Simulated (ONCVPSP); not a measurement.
**Actinium: generating and testing an ONCV potential**

Do these settings give a usable potential? It is generated, then checked for transferability, scattering, ghosts and hardness.

Program: ONCVPSP 4.0.1. Reference atom: PBE, scalar-relativistic, spherical and spin-unpolarised. All values are calculated.

## Step 1: The atom and the settings

The settings as typed:

| Item | Value |
| --- | --- |
| element | actinium (Ac, Z = 89) |
| type | optimised norm-conserving Vanderbilt (ONCV) |
| frozen core | [Xe] 4f14 5d10 |
| valence charge | 11 |
| reference configuration | 6s2 6p6 6d1 (charge +2) |
| partial waves | 6s: rc 1.90 bohr, ncon 4, nbas 9, qcut 3.1 1/bohr, 2 projectors, debl 3.5 Ha; 6p: rc 3.40 bohr, ncon 5, nbas 8, qcut 3.1 1/bohr, 1 projector; 6d: rc 3.95 bohr, ncon 4, nbas 8, qcut 4.4 1/bohr, 3 projectors, debl 1.6 Ha; f scattering state at 0.35 Ha: rc 3.15 bohr, ncon 4, nbas 8, qcut 3.7 1/bohr, 2 projectors, debl 0.9 Ha |
| local potential | polynomial inside 1.85 bohr (lpopt 5, dvloc0 0 Ha) |
| core correction | polynomial model core, fcfact 0.4 |

The outer shells as boxes (Hund's rule for the drawing; the calculation is spin-unpolarised):

```
[Xe] core
4f [↑↓][↑↓][↑↓][↑↓][↑↓][↑↓][↑↓]
5d [↑↓][↑↓][↑↓][↑↓][↑↓]
6s [↑↓]
6p [↑↓][↑↓][↑↓]
6d [↑ ][  ][  ][  ][  ]
```

The nodes and maxima of the atom's own shells, from an earlier all-electron run, set the scale for the radii.

All-electron outer shells of the reference configuration (PBE, scalar-relativistic, ld1.x):

| shell | level (eV) | outermost node (bohr) | outermost maximum (bohr) |
| --- | --- | --- | --- |
| 6p | -32.49 | 0.95 | 1.75 |
| 7s | -13.92 | 1.88 | 3.44 |
| 6d | -13.36 | 1.17 | 2.49 |
| 5f | -12.13 | 0.47 | 1.25 |
| 7p | -9.64 | 2.32 | 4.37 |

## Step 2: Generating the potential

Contents of Ac.dat:

```
# ATOM AND REFERENCE CONFIGURATION
# atsym  z   nc   nv     iexc    psfile
  Ac 89.00   13    3        4      upf
#
#   n    l    f
    1    0    2.00
    2    0    2.00
    2    1    6.00
    3    0    2.00
    3    1    6.00
    3    2   10.00
    4    0    2.00
    4    1    6.00
    4    2   10.00
    4    3   14.00
    5    0    2.00
    5    1    6.00
    5    2   10.00
    6    0    2.00
    6    1    6.00
    6    2    1.00
#
# PSEUDOPOTENTIAL AND OPTIMIZATION
# lmax
    3
#
#   l,   rc,      ep,       ncon, nbas, qcut
    0    1.90    0.00    4    9    3.10
    1    3.40    0.00    5    8    3.10
    2    3.95    0.00    4    8    4.40
    3    3.15    0.35    4    8    3.70
#
# LOCAL POTENTIAL
# lloc, lpopt,  rc(5),   dvloc0
    4    5    1.85    0.00
#
# VANDERBILT-KLEINMAN-BYLANDER PROJECTORs
# l, nproj, debl
    0    2    3.50
    1    1    0.50
    2    3    1.60
    3    2    0.90
#
# MODEL CORE CHARGE
# icmod, fcfact, rcfact
    1    0.40    0.00
#
# LOG DERIVATIVE ANALYSIS
# epsh1, epsh2, depsh
   -3.00    5.00    0.02
#
# OUTPUT GRID
# rlmax, drl
    6.00    0.01
#
# TEST CONFIGURATIONS
# ncnf
    4
# nvcnf
#   n    l    f
    4
    6    0    2.00
    6    1    6.00
    6    2    1.00
    7    0    2.00
#
    4
    6    0    2.00
    6    1    6.00
    6    2    1.00
    7    0    1.00
#
    3
    6    0    2.00
    6    1    6.00
    6    2    0.00
#
    4
    6    0    1.00
    6    1    6.00
    6    2    1.00
    7    0    2.00
#
```

Launch:

```sh
$ oncvpsp.x < Ac.dat > Ac.out
```

What the program wrote to Ac.out (without the consistency checks and plot data):

```text
ONCVPSP  (Optimized Norm-Conservinng Vanderbilt PSeudopotential)
scalar-relativistic version 4.0.1

#   n    l    f        energy (Ha)
    1    0    2.00    -3.9372257E+03
    2    0    2.00    -7.2721147E+02
    2    1    6.00    -6.1042774E+02
    3    0    2.00    -1.8169177E+02
    3    1    6.00    -1.4900320E+02
    3    2   10.00    -1.1927572E+02
    4    0    2.00    -4.5495920E+01
    4    1    6.00    -3.4809760E+01
    4    2   10.00    -2.3588855E+01
    4    3   14.00    -1.1517251E+01
    5    0    2.00    -1.0120848E+01
    5    1    6.00    -6.8993192E+00
    5    2   10.00    -3.4069754E+00
    6    0    2.00    -1.9505092E+00
    6    1    6.00    -1.1938886E+00
    6    2    1.00    -4.9092224E-01

Reference configufation results
  iterations    21
  all-electron total energy (Ha)   -2.57032332D+04

Begin loop to  construct optimized pseudo wave functions
and semi-local pseudopoentials for all angular momenta

   Wellstate for l =  0  n =  8
     eigenvalue =   1.5495
     asymptotic potential =   2.0495
     half-point radius =  3.0407

Calculating optimized projector #   1

 for l=   0

    Fraction of norm inside rc  0.752043
    Optimizing pswf for qcut=   3.09 a_B^-1,  ecut=   4.79 Ha
    Residual kinetic energy error=  3.23D-02 Ha

    Energy error per electron        Cutoff
         Ha          eV             Ha
         0.01000     0.27211       13.88
         0.00100     0.02721       60.88
         0.00010     0.00272       70.59
         0.00001     0.00027      105.21

Calculating optimized projector #   2

 for l=   0

    Fraction of norm inside rc  0.059574
    Optimizing pswf for qcut=   3.09 a_B^-1,  ecut=   4.79 Ha
    Residual kinetic energy error=  7.30D-02 Ha

    Energy error per electron        Cutoff
         Ha          eV             Ha
         0.01000     0.27211       11.53
         0.00100     0.02721       43.95
         0.00010     0.00272       78.52
         0.00001     0.00027       87.73

Calculating optimized projector #   1

 for l=   1

    Fraction of norm inside rc  0.972949
    Optimizing pswf for qcut=   3.10 a_B^-1,  ecut=   4.79 Ha
    Residual kinetic energy error=  6.02D-05 Ha

    Energy error per electron        Cutoff
         Ha          eV             Ha
         0.01000     0.27211        2.99
         0.00100     0.02721        3.82
         0.00010     0.00272        4.87
         0.00001     0.00027        7.36

   Wellstate for l =  2  n =  9
     eigenvalue =   1.1091
     asymptotic potential =   1.6091
     half-point radius =  6.8122

   Wellstate for l =  2  n = 11
     eigenvalue =   2.7091
     asymptotic potential =   3.2091
     half-point radius =  6.9483

Calculating optimized projector #   1

 for l=   2

    Fraction of norm inside rc  0.834865
    Optimizing pswf for qcut=   4.40 a_B^-1,  ecut=   9.68 Ha
    Residual kinetic energy error=  1.87D-09 Ha

    Energy error per electron        Cutoff
         Ha          eV             Ha
         0.01000     0.27211        3.07
         0.00100     0.02721        4.33
         0.00010     0.00272        5.45
         0.00001     0.00027        6.47

Calculating optimized projector #   2

 for l=   2

    Fraction of norm inside rc  0.217820
    Optimizing pswf for qcut=   4.40 a_B^-1,  ecut=   9.68 Ha
    Residual kinetic energy error=  8.06D-08 Ha

    Energy error per electron        Cutoff
         Ha          eV             Ha
         0.01000     0.27211        3.92
         0.00100     0.02721        5.00
         0.00010     0.00272        6.02
         0.00001     0.00027        7.44

Calculating optimized projector #   3

 for l=   2

    Fraction of norm inside rc  0.157966
    Optimizing pswf for qcut=   4.40 a_B^-1,  ecut=   9.68 Ha
    Residual kinetic energy error=  2.08D-05 Ha

    Energy error per electron        Cutoff
         Ha          eV             Ha
         0.01000     0.27211        4.99
         0.00100     0.02721        5.68
         0.00010     0.00272        7.10
         0.00001     0.00027       13.92

WARNING wellstate: localized bound state found for n= 5 l= 3
WARNING this state with energy -0.44578383
WARNING will be used for the first projector

   Wellstate for l =  3  n =  7
     eigenvalue =   0.4542
     asymptotic potential =   0.9542
     half-point radius =  6.4197

Calculating optimized projector #   1

 for l=   3

    Fraction of norm inside rc  0.916590
    Optimizing pswf for qcut=   3.70 a_B^-1,  ecut=   6.86 Ha
    Residual kinetic energy error=  2.14D-02 Ha

    Energy error per electron        Cutoff
         Ha          eV             Ha
         0.01000     0.27211        9.69
         0.00100     0.02721       25.56
         0.00010     0.00272       31.58
         0.00001     0.00027       46.33

Calculating optimized projector #   2

 for l=   3

    Fraction of norm inside rc  0.223025
    Optimizing pswf for qcut=   3.70 a_B^-1,  ecut=   6.86 Ha
    Residual kinetic energy error=  7.30D-02 Ha

    Energy error per electron        Cutoff
         Ha          eV             Ha
         0.01000     0.27211       13.15
         0.00100     0.02721       32.12
         0.00010     0.00272       36.25
         0.00001     0.00027       45.70

Construct Vanderbilt / Kleinmman-Bylander projectors

B matrix Hermiticity error, ll=   0
   1   2   -3.8022E-04

  Orthonormal projector coefficients  1.0123E+01  3.3893E+00

B matrix Hermiticity error, ll=   2
   1   2    6.3355E-05
   1   3    1.2221E-04
   2   3   -6.4810E-05

  Orthonormal projector coefficients  3.4998E+00  6.9906E-01  7.0512E-02

B matrix Hermiticity error, ll=   3
   1   2   -7.6717E-05

  Orthonormal projector coefficients -3.4669E+00 -1.9039E+00

Model core correction analysis
  based on d2Exc/dn_idn_j

d2excae - all-electron derivatives

   -2.393252D-02   -1.929166D-02   -7.114066D-03
   -1.929031D-02   -2.126212D-02   -1.379856D-02
   -7.082369D-03   -1.361375D-02   -2.058296D-02

d2excps - pseudofunction derivatives with no core correction

   -3.522344D-02   -2.530346D-02   -9.113389D-03
   -2.530344D-02   -2.358080D-02   -1.442719D-02
   -9.081921D-03   -1.424216D-02   -2.061785D-02

rms 2nd derivative error    4.875647E-03

Polynomial model core charge

d2excps - pseudofunction derivatives with core correction

   -2.163770D-02   -1.851880D-02   -8.357865D-03
   -1.851758D-02   -1.958687D-02   -1.397661D-02
   -8.326225D-03   -1.379172D-02   -2.053396D-02

rms 2nd derivative error    1.175069E-03

Pseudoatom total energy  -29.526801

Diagnostic tests using Vanderbilt-Kleinman-Bylander pseudopotentials
  1 or more projectors used as specified by nproj input data

   l    rcore       rmatch      e in        delta e   norm test  slope test

   0   1.9084507   1.9663954  -1.9505092  -0.0000066   1.0000953   1.0001067
   0   1.9084507   1.9663954   1.5494908   0.0000567   1.0006156   1.0006156

   1   3.4094559   3.5129744  -1.1938886   0.0000000   1.0000009   0.9999983

   2   3.9594476   4.0796650  -0.4909222  -0.0000002   1.0000195   1.0000232
   2   3.9594476   4.0796650   1.1090778   0.0000009   1.0000949   1.0000949
   2   3.9594476   4.0796650   2.7090778   0.0000337   1.0001437   1.0001437

   3   3.1543605   3.2501338  -0.4457838  -0.0000016   1.0001040   1.0001026
   3   3.1543605   3.2501338   0.4542162   0.0000065   1.0001018   1.0001018

 Testing for bound ghosts
   n   l    E NL Schr. Eq   E Basis Diag.   E Cutoff

   1   0       -1.950516       -1.950490     95.85

   2   1       -1.193889       -1.193888     19.38

   3   2       -0.490922       -0.490921     28.33

   4   3       -0.445785       -0.445737     39.16

 Testing for highly-localized positive-energy ghosts
       l    <radius>/rc     E Basis Diag.   E Cutoff

       0        0.293891        2.650918     95.85  WARNING - GHOST(+)

Test configuration 0

   n   l     f        eae           eps        diff
   1   0  2.0000-3937.22573634
   2   0  2.0000 -727.21147405
   2   1  6.0000 -610.42774363
   3   0  2.0000 -181.69177052
   3   1  6.0000 -149.00319744
   3   2 10.0000 -119.27572272
   4   0  2.0000  -45.49592035
   4   1  6.0000  -34.80975974
   4   2 10.0000  -23.58885545
   4   3 14.0000  -11.51725124
   5   0  2.0000  -10.12084807
   5   1  6.0000   -6.89931924
   5   2 10.0000   -3.40697541
   6   0  2.0000   -1.95050922   -1.95051579   -6.57D-06
   6   1  6.0000   -1.19388860   -1.19388855    4.89D-08
   6   2  1.0000   -0.49092224   -0.49092243   -1.94D-07

    Total energies and differences
      AE_ref= -2.57032332D+04  AE_tst= -2.57032332D+04  dif=  0.00D+00
      PS_ref= -2.95268012D+01  PS_tst= -2.95268012D+01  dif=  8.53D-14
      PSP excitation error= -8.53D-14

Test configuration 1

   n   l     f        eae           eps        diff
   1   0  2.0000-3936.75964276
   2   0  2.0000 -726.74668647
   2   1  6.0000 -609.96296862
   3   0  2.0000 -181.22699204
   3   1  6.0000 -148.53842503
   3   2 10.0000 -118.81100840
   4   0  2.0000  -45.03128508
   4   1  6.0000  -34.34518221
   4   2 10.0000  -23.12434158
   4   3 14.0000  -11.05274549
   5   0  2.0000   -9.65715540
   5   1  6.0000   -6.43603385
   5   2 10.0000   -2.94468589
   6   0  2.0000   -1.49158693   -1.49085990    7.27D-04
   6   1  6.0000   -0.73944880   -0.73957949   -1.31D-04
   6   2  1.0000   -0.08277037   -0.08292105   -1.51D-04
   7   0  2.0000   -0.14497874   -0.14501469   -3.59D-05

    Total energies and differences
      AE_ref= -2.57032332D+04  AE_tst= -2.57038766D+04  dif= -6.43D-01
      PS_ref= -2.95268012D+01  PS_tst= -3.01708755D+01  dif= -6.44D-01
      PSP excitation error=  6.16D-04

Test configuration 2

   n   l     f        eae           eps        diff
   1   0  2.0000-3936.97444227
   2   0  2.0000 -726.96091656
   2   1  6.0000 -610.17719622
   3   0  2.0000 -181.44124361
   3   1  6.0000 -148.75267554
   3   2 10.0000 -119.02522792
   4   0  2.0000  -45.24551349
   4   1  6.0000  -34.55939204
   4   2 10.0000  -23.33852785
   4   3 14.0000  -11.26693063
   5   0  2.0000   -9.87109469
   5   1  6.0000   -6.64983989
   5   2 10.0000   -3.15813610
   6   0  2.0000   -1.70407783   -1.70380034    2.77D-04
   6   1  6.0000   -0.95085297   -0.95102526   -1.72D-04
   6   2  1.0000   -0.27369279   -0.27383684   -1.44D-04
   7   0  1.0000   -0.31870128   -0.31891951   -2.18D-04

    Total energies and differences
      AE_ref= -2.57032332D+04  AE_tst= -2.57036466D+04  dif= -4.13D-01
      PS_ref= -2.95268012D+01  PS_tst= -2.99406525D+01  dif= -4.14D-01
      PSP excitation error=  4.27D-04

Test configuration 3

   n   l     f        eae           eps        diff
   1   0  2.0000-3937.57159151
   2   0  2.0000 -727.55922274
   2   1  6.0000 -610.77544247
   3   0  2.0000 -182.03874715
   3   1  6.0000 -149.35014021
   3   2 10.0000 -119.62291223
   4   0  2.0000  -45.84196949
   4   1  6.0000  -35.15570748
   4   2 10.0000  -23.93477653
   4   3 14.0000  -11.86311063
   5   0  2.0000  -10.46478322
   5   1  6.0000   -7.24259914
   5   2 10.0000   -3.74936610
   6   0  2.0000   -2.28494528   -2.28180651    3.14D-03
   6   1  6.0000   -1.51564685   -1.51457161    1.08D-03

    Total energies and differences
      AE_ref= -2.57032332D+04  AE_tst= -2.57026055D+04  dif=  6.28D-01
      PS_ref= -2.95268012D+01  PS_tst= -2.88989196D+01  dif=  6.28D-01
      PSP excitation error= -1.82D-04

Test configuration 4

   n   l     f        eae           eps        diff
   1   0  2.0000-3937.20381601
   2   0  2.0000 -727.18614182
   2   1  6.0000 -610.40238137
   3   0  2.0000 -181.66567303
   3   1  6.0000 -148.97706146
   3   2 10.0000 -119.24955431
   4   0  2.0000  -45.46860280
   4   1  6.0000  -34.78216248
   4   2 10.0000  -23.56099325
   4   3 14.0000  -11.48927636
   5   0  2.0000  -10.08803324
   5   1  6.0000   -6.86439454
   5   2 10.0000   -3.36551185
   6   0  1.0000   -1.86302397   -1.85853273    4.49D-03
   6   1  6.0000   -1.08075148   -1.08005203    6.99D-04
   6   2  1.0000   -0.34593882   -0.34375783    2.18D-03
   7   0  2.0000   -0.36424599   -0.36456064   -3.15D-04

    Total energies and differences
      AE_ref= -2.57032332D+04  AE_tst= -2.57022051D+04  dif=  1.03D+00
      PS_ref= -2.95268012D+01  PS_tst= -2.85008603D+01  dif=  1.03D+00
      PSP excitation error=  2.13D-03
```

Run time: 5 s. Hardware: 1 thread of Intel Xeon 6975P-C, shared host.

The projector energies used in the f channel were -0.446, 0.454 Ha; the program set a typed value aside.

All-electron and pseudo partial waves u(r) = r·R(r), from the program's wave files:

```csv
r (bohr),6s AE,6s PS,6p AE,6p PS
0.198,0.1677,0.1221,0.0991,0.0270
0.395,-0.0736,0.2588,0.0542,0.1034
0.593,-0.5269,0.3843,-0.4265,0.2189
0.790,-0.1336,0.5183,-0.3146,0.3559
0.988,0.4290,0.6542,0.0792,0.4968
1.185,0.7995,0.7504,0.4509,0.6220
1.383,0.9473,0.8426,0.7003,0.7184
1.580,0.9383,0.9011,0.8229,0.7760
1.778,0.8435,0.8420,0.8497,0.7924
1.975,0.7143,0.7142,0.8133,0.7701
2.173,0.5801,0.5801,0.7408,0.7163
2.370,0.4581,0.4581,0.6523,0.6417
2.568,0.3537,0.3536,0.5598,0.5566
2.765,0.2689,0.2689,0.4718,0.4712
2.963,0.2016,0.2016,0.3917,0.3916
3.160,0.1499,0.1499,0.3217,0.3217
3.358,0.1104,0.1103,0.2616,0.2616
3.555,0.0808,0.0808,0.2114,0.2114
3.753,0.0588,0.0588,0.1695,0.1695
3.950,0.0426,0.0426,0.1354,0.1354
4.148,0.0307,0.0307,0.1075,0.1075
4.345,0.0221,0.0221,0.0851,0.0851
4.542,0.0158,0.0158,0.0671,0.0671
4.740,0.0113,0.0113,0.0526,0.0526
4.938,0.0080,0.0080,0.0412,0.0412
5.135,0.0057,0.0057,0.0322,0.0322
```

Densities times 4π (e/bohr³); a dash where the program caps the true core:

```csv
r (bohr),pseudo valence,true core,model core
0.198,0.8715,–,31.17
0.593,1.663,–,26.09
0.988,2.422,21.46,12.82
1.383,2.424,2.766,2.715
1.778,1.725,0.3174,0.3174
2.173,0.8762,0.03626,0.03626
2.568,0.3832,0.004174,0.004174
2.963,0.1568,0.000485,0.000485
3.358,0.06503,5.691e-05,5.691e-05
3.753,0.02828,6.761e-06,6.761e-06
4.148,0.01299,8.224e-07,8.224e-07
4.542,0.006256,1e-07,1e-07
4.938,0.003102,0,0
```

## Step 3: Transferability, from the output's test configurations

The tests as a table, with energies relative to 6s2 6p6 6d1.

```tsv
valence configuration	charge	ΔE all-electron (eV)	error AE − PS (meV)
6s2 6p6 6d1 7s2	0	-17.509	+17
6s2 6p6 6d1 7s1	+1	-11.250	+12
6s2 6p6 6d0	+3	17.081	-5.0
6s1 6p6 6d1 7s2	+1	27.975	+58
```

## Step 4: Logarithmic derivatives

Taken from the files of the generation run. The phase is arctan(r·R′/R) of the radial function R, unwrapped, with energies in Ha. A pole is an energy at which the radial function vanishes at the test radius. The pseudo phase is shifted by a multiple of π to meet the all-electron one at the reference energy. Levels narrower than the energy grid can be missing from the poles. The last column is the largest difference on the grid between −0.5 and +0.5 Ha.

| channel | radius (bohr) | reference (Ha) | poles AE | poles PS | window around the reference with phases within 0.05 rad (Ha) | largest difference near zero (rad) |
| --- | --- | --- | --- | --- | --- | --- |
| s | 1.93 | -1.95 | -0.72 | -0.72, 2.66 | below 2.2 | 0.001 |
| p | 3.45 | -1.19 | -1.13, 1.03, 4.26 | -1.13, 0.20, 1.68, 4.86 | below -0.6 | 0.587 |
| d | 4.01 | -0.49 | -0.34, 1.21, 3.63 | -0.34, 1.21, 3.62 | below 4.4 | 0.002 |
| f | 3.19 | -0.45 | -0.36, 1.41, 4.42 | -0.36, 1.39, 4.71 | below 2.4 | 0.006 |

Phases (rad) along the scan:

```
E (Ha)    p AE     p PS    f AE    f PS
 -2.98   1.411    1.411   1.416   1.414
 -2.54   1.388    1.388   1.399   1.397
 -2.10   1.351    1.350   1.375   1.373
 -1.66   1.262    1.261   1.339   1.337
 -1.22  -1.186   -1.187   1.272   1.269
 -0.78  -1.873   -1.888   1.060   1.056
 -0.34  -2.543   -3.050  -1.618  -1.619
  0.10  -4.293   -4.620  -2.421  -2.428
  0.54  -4.595   -5.526  -4.265  -4.265
  0.98  -4.704   -7.665  -4.593  -4.596
  1.42  -4.786   -7.808  -4.715  -4.719
  1.86  -4.915   -7.882  -4.819  -4.824
  2.30  -5.671   -7.963  -5.044  -5.030
  2.74  -7.542   -8.172  -6.987  -6.567
  3.18  -7.731  -10.289  -7.650  -7.577
  3.62  -7.798  -10.825  -7.765  -7.727
  4.06  -7.838  -10.920  -7.821  -7.792
  4.50  -7.872  -10.967  -7.861  -7.836
  4.94  -7.909  -11.002  -7.902  -7.875
```

## Step 5: Convergence and ghost test

From the same output: the cutoffs (Ha) at which the residual kinetic energy of the hardest occupied pseudo-wave falls to 1 and 0.1 mHa per electron are 61 Ha and 71 Ha.

The program's own ghost test: no bound ghost flagged; GHOST(+) flagged for s at 72.1 eV.

Cutoff (Ha) at which the first wave of each channel reaches a given error (Ha per electron):

| error | s | p | d | f |
| --- | --- | --- | --- | --- |
| 1.0e-02 | 13.9 | 3.0 | 3.1 | 9.7 |
| 3.2e-03 | 46.1 | 3.4 | 3.7 | 21.7 |
| 1.0e-03 | 60.9 | 3.8 | 4.3 | 25.6 |
| 3.2e-04 | 65.9 | 4.2 | 4.9 | 27.6 |
| 1.0e-04 | 70.6 | 4.9 | 5.4 | 31.6 |
| 3.2e-05 | 85.9 | 5.8 | 6.0 | 37.5 |
| 1.0e-05 | 105.2 | 7.4 | 6.5 | 46.3 |

## Step 6: Outcome

| quantity | value |
| --- | --- |
| cutoffs for 1 and 0.1 mHa per electron, occupied waves | 61 Ha and 71 Ha |
| bound ghosts | none found |
| GHOST(+) flags | s at 72 eV |
| largest test error (AE − PS) | +58 meV, for 6s1 6p6 6d1 7s2 |
| largest phase difference near zero energy, channels read | 0.587 rad |
| rms error of d²Exc/dn², without and with the model core | 4.88 and 1.18 mHa |
| projector energies reset by the program | f: -0.446, 0.454 Ha |

What this shows: The worst unpolarised test, 6s1 6p6 6d1 7s2, is off by 58 meV on 28.0 eV; by total energies transferability rates as fair. By its cutoff, 61 Ha for the looser tolerance, it is hard. At the looser tolerance the 6s wave is the slowest; 6d needs 4 Ha. It is free of bound ghosts as far as tested. Of the channels read, p scatters worst near zero energy, by up to 0.59 rad. The program also flags highly localised states, GHOST(+) (s).
